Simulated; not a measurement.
This script for a search for lower mean-field states of CBr with the Python package of the program (0.2.0) holds a mistake.

`cbr.xyz`
```text
2

C     0.00000    0.00000    0.00000
Br    0.00000    0.00000    1.82500
```

Script `cbr_states.py`:
```python
"""Does a wider search find a lower mean-field state of CBr?"""

from dataclasses import dataclass

import dft as az
import numpy as np


@dataclass
class RunConfig:
    cutoff_ev: str = "def2-SVP"
    functional: str = "PBE"
    vdw: str = "d4"


settings = RunConfig()

system = az.Crystal.molecule_from_extxyz("cbr.xyz")
symbols = [site.symbol for site in system.cartesian_sites]

start = np.array([site.position_ang for site in system.cartesian_sites])
for factor in [1.0, 1.5]:
    xyz = (start - start.mean(axis=0)) * factor
    scaled = az.Crystal.molecule()
    for symbol, place in zip(symbols, xyz):
        scaled = scaled.atom(symbol, place.tolist())
    calc = (
        scaled.calculation()
        .basis(settings.cutoff_ev)
        .functional(settings.functional, dispersion=settings.vdw)
        .spin("collinear", total=1)
    )
    for search in ("off", "standard"):
        try:
            rep = calc.scf(lower_state_search=search).run(threads=1).report
        except az.DftError as error:
            print(f"x{factor} search {search}: {type(error).__name__}")
            continue
        state = rep["mean_field"]["state"]
        print(f"all distances x{factor}, search {search:8s} E = {rep['free_energy_ev']:.5f} eV  <S^2> = {abs(state['spin_squared']):.3f}  other states met: {len(rep['mean_field']['others'])}")
```

Running `python cbr_states.py` prints:
```text
Traceback (most recent call last):
  File "cbr_states.py", line 29, in <module>
    .basis(settings.cutoff_ev)
     ~~~~~^^^^^^^^^^^^^^^^^^^^
  ...
dft.errors.InputError: .basis: cutoff (an energy: a number in eV, or e.g. 30 * az.Ry) is a number, got 'def2-SVP'
```
(Library frames cut from the traceback.)

Why does it end like this?

The fault: the basis name must go under gaussian=. The change:

```diff
--- before
+++ after
@@ -10,3 +10,3 @@
 class RunConfig:
-    cutoff_ev: str = "def2-SVP"
+    basis: str = "def2-SVP"
     functional: str = "PBE"
@@ -28,3 +28,3 @@
         scaled.calculation()
-        .basis(settings.cutoff_ev)
+        .basis(gaussian=settings.basis)
         .functional(settings.functional, dispersion=settings.vdw)
```

With that change:

```console
$ python cbr_states.py
all distances x1.0, search off      E = -71057.38740 eV  <S^2> = 0.754  other states met: 0
all distances x1.0, search standard E = -71057.38740 eV  <S^2> = 0.754  other states met: 2
all distances x1.5, search off      E = -71055.01073 eV  <S^2> = 0.950  other states met: 0
all distances x1.5, search standard E = -71055.01073 eV  <S^2> = 0.950  other states met: 12
```

Caveats:
- Total energies depend on the basis set; only differences at equal settings carry meaning.
- The count of other states can hold repeated and symmetry-equivalent ends of the search; scaling all distances is a test, and for more than two atoms no physical path.
- The run takes the species as open-shell (spin multiplicity 2), which needn't be its ground state.
- The expectation value of S² is noticeably off S(S+1) in at least one run, so that state is spin-contaminated.
- The spin state was assumed, and another may lie lower.
- The whole script took 7.2 s on 1 thread of Arm Neoverse V2 (shared host), peak memory 0.17 GiB.
